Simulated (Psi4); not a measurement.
# SnO (tin(ii) oxide): MP2/def2-TZVPPD (core potential)

What is the vertical electron affinity of SnO (tin(ii) oxide) at MP2/def2-TZVPPD (core potential)? 

The calculation is run with Psi4 1.11.

1 further run of the same task is left out (set aside as unsound or not needed).

### 1 The structure to begin with

SnO: 2 atoms, total charge 0, spin state singlet. SMILES: `[O]=[Sn]`. The coordinates come from a PBE0-D4/def2-TZVP relaxation.

Bond lengths: O1–Sn2 1.818 Å.

### 2 A single-point energy at MP2/def2-TZVPPD (core potential)

osn.xyz

```xyz
2
OSn
O      0.000000     0.000000    -0.007080
Sn     0.000000     0.000000     1.810660
```

run_ase.py

```python
import numpy as np
from ase.calculators.psi4 import Psi4
from ase.io import read

mol = read('osn.xyz')
calc = Psi4(atoms=mol, method='mp2', basis='def2-TZVPPD', memory='1600MB', num_threads=1, charge=0, multiplicity=1, label='osn', reference='rhf')
calc.psi4.set_options({'puream': True, 'e_convergence': 1e-09, 'd_convergence': 1e-08, 'scf_type': 'pk', 'num_frozen_docc': 5, 'mp2_type': 'conv'})
mol.calc = calc

print(f'energy: {mol.get_potential_energy():.6f} eV')
```

Command:

```bash
$ python run_ase.py
```

osn.dat:

```text
[...]
    !!!  WARNING: ECP capability is in beta. Please check occupations closely.  !!!
[...]
  Running in c1 symmetry.
[...]
  Nuclear repulsion =   51.236804536358335
[...]
  Multiplicity = 1
[...]
  Nalpha       = 15
  Nbeta        = 15
[...]
    Number of basis functions: 96
[...]
   @RHF iter   1:  -287.90120448890929   -1.58553e+00   8.82298e-03 ADIIS/DIIS
[...]
   @RHF iter  14:  -288.22020241132617   -5.05906e-12   3.29147e-09 DIIS
[...]
    Orbital Energies [Eh]
    ---------------------
    Doubly Occupied:
       1A    -20.499704     2A     -5.882866     3A     -4.074518
       4A     -4.074518     5A     -4.060864     6A     -1.358906
       7A     -1.344324     8A     -1.344324     9A     -1.331115
      10A     -1.331115    11A     -1.145854    12A     -0.556182
      13A     -0.404810    14A     -0.404810    15A     -0.384241
[...]
  @RHF Final Energy:  -288.22020241132617
   => Energetics <=
    Nuclear Repulsion Energy =             51.2368045363583349
    One-Electron Energy =                -582.5177144656521477
    Two-Electron Energy =                 243.0607075179676144
    Total Energy =                       -288.2202024113261700
[...]
 Multipole Moments:
 ------------------------------------------------------------------------------------
     Multipole            Electronic (a.u.)      Nuclear  (a.u.)        Total (a.u.)
 ------------------------------------------------------------------------------------
 L = 1.  Multiply by 2.5417464519 to convert [e a0] to [Debye]
 Dipole X            :         -0.0000000            0.0000000           -0.0000000
 Dipole Y            :          0.0000003            0.0000000            0.0000003
 Dipole Z            :         17.4380474          -15.3512859            2.0867614
 Magnitude           :                                                    2.0867614
[...]
	SCS-MP2 Total Energy (a.u.)        :  -288.74990584465553
	SOS-MP2 Total Energy (a.u.)        :  -288.69003400402090
	SCSN-MP2 Total Energy (a.u.)       :  -288.53632572987721
[...]
	SOS-PI-MP2 Total Energy (a.u.)     :  -288.76833926947000
[...]
	MP2 Total Energy (a.u.)            :  -288.79134426047574
[...]
```

On the terminal:

```text
energy: -7858.412749 eV
```

Wall time 4.2 s (1 thread of Intel Xeon 6975P-C (Granite Rapids), shared host); peak memory 0.56 GiB.

### 3 The doublet anion

job.py

```python
import psi4

psi4.set_memory('1600 MB')
psi4.set_num_threads(1)
psi4.set_output_file('output.dat', False)

m = psi4.geometry("""
-1 2
O      0.00000000     0.00000000    -0.01337926
Sn     0.00000000     0.00000000     3.42165150
units bohr
symmetry c1
no_reorient
no_com
""")

options = {'basis': 'def2-TZVPPD', 'reference': 'uhf', 'puream': True, 'e_convergence': 1e-09, 'd_convergence': 1e-08, 'scf_type': 'pk', 'num_frozen_docc': 5, 'mp2_type': 'conv', 'maxiter': 100}
psi4.set_options(options)

e, wfn = psi4.energy('mp2', molecule=m, return_wfn=True)
print(f'total energy {e:.8f} hartree = {e * 27.211386:.5f} eV')
```

Command:

```bash
$ python job.py
```

output.dat:

```text
[...]
    !!!  WARNING: ECP capability is in beta. Please check occupations closely.  !!!
[...]
  Running in c1 symmetry.
[...]
  Nuclear repulsion =   51.236804645091453
[...]
  Multiplicity = 2
[...]
  Nalpha       = 16
  Nbeta        = 15
[...]
    Number of basis functions: 96
[...]
   @UHF iter   1:  -287.82843326032491   -1.52183e+00   9.51900e-03 DIIS/ADIIS
[...]
   @UHF iter  26:  -288.22979850578020   -1.04592e-11   5.99388e-09 DIIS
[...]
   @S^2 Observed:                7.734434734E-01
[...]
    Orbital Energies [Eh]
    ---------------------
    Alpha Occupied:
       1A    -20.280303     2A     -5.636998     3A     -3.829747
       4A     -3.827201     5A     -3.817505     6A     -1.123656
       7A     -1.096484     8A     -1.096357     9A     -1.089904
      10A     -1.085168    11A     -0.939170    12A     -0.350072
      13A     -0.244854    14A     -0.199627    15A     -0.177431
      16A     -0.026236
    Alpha Virtual:
      17A      0.188656    18A      0.198526    19A      0.227131
      20A      0.255531    21A      0.255745    22A      0.258890
      23A      0.276351    24A      0.280965    25A      0.327543
[...]
  @UHF Final Energy:  -288.22979850578020
   => Energetics <=
    Nuclear Repulsion Energy =             51.2368046450914534
    One-Electron Energy =                -589.5175234091128686
    Two-Electron Energy =                 250.0509202582412627
    Total Energy =                       -288.2297985057801952
  UHF NO Occupations:
  HONO-2 :   14  A 1.9970206
  HONO-1 :   15  A 1.9924945
[...]
 Multipole Moments:
 ------------------------------------------------------------------------------------
     Multipole            Electronic (a.u.)      Nuclear  (a.u.)        Total (a.u.)
 ------------------------------------------------------------------------------------
 L = 1.  Multiply by 2.5417464519 to convert [e a0] to [Debye]
 Dipole X            :         -0.0000001            0.0000000           -0.0000001
 Dipole Y            :          0.0000003            0.0000000            0.0000003
 Dipole Z            :        -76.7595023           75.1692989           -1.5902034
 Magnitude           :                                                    1.5902034
[...]
	SCS-MP2 Total Energy (a.u.)        :  -288.75489905157940
	SOS-MP2 Total Energy (a.u.)        :  -288.69491096607328
	SCSN-MP2 Total Energy (a.u.)       :  -288.54653559725244
[...]
	SOS-PI-MP2 Total Energy (a.u.)     :  -288.77242970945548
[...]
	MP2 Total Energy (a.u.)            :  -288.79735647920944
[...]
```

On the terminal:

```text
total energy -288.79735648 hartree = -7858.57634 eV
```

It took 6.6 s on 1 thread of Intel Xeon 6975P-C (Granite Rapids), shared host; peak memory 0.55 GiB.

### 4 Summary of results

At MP2/def2-TZVPPD (core potential), 5 core orbitals frozen:

| quantity | value |
| --- | --- |
| singlet SnO: total energy | -288.79134 Eh |
| singlet SnO: HOMO energy (Hartree–Fock orbitals) | -10.46 eV |
| singlet SnO: LUMO energy (Hartree–Fock orbitals) | 0.14 eV |
| singlet SnO: HOMO–LUMO gap (Hartree–Fock orbitals) | 10.59 eV |
| singlet SnO: correlation energy (5 core orbitals frozen) | -571.1 mEh |
| doublet anion: total energy | -288.79736 Eh |
| doublet anion: HOMO energy (Hartree–Fock orbitals) (highest over α and β) | -0.71 eV |
| doublet anion: LUMO energy (Hartree–Fock orbitals) (lowest over α and β) | 5.13 eV |
| doublet anion: correlation energy (5 core orbitals frozen) | -567.6 mEh |
| doublet anion: ⟨S²⟩ of the reference determinant | 0.773 |
| vertical electron affinity (to the doublet anion) | 0.164 eV |

At fixed nuclei the extra electron is bound by 0.16 eV (3.8 kcal/mol).
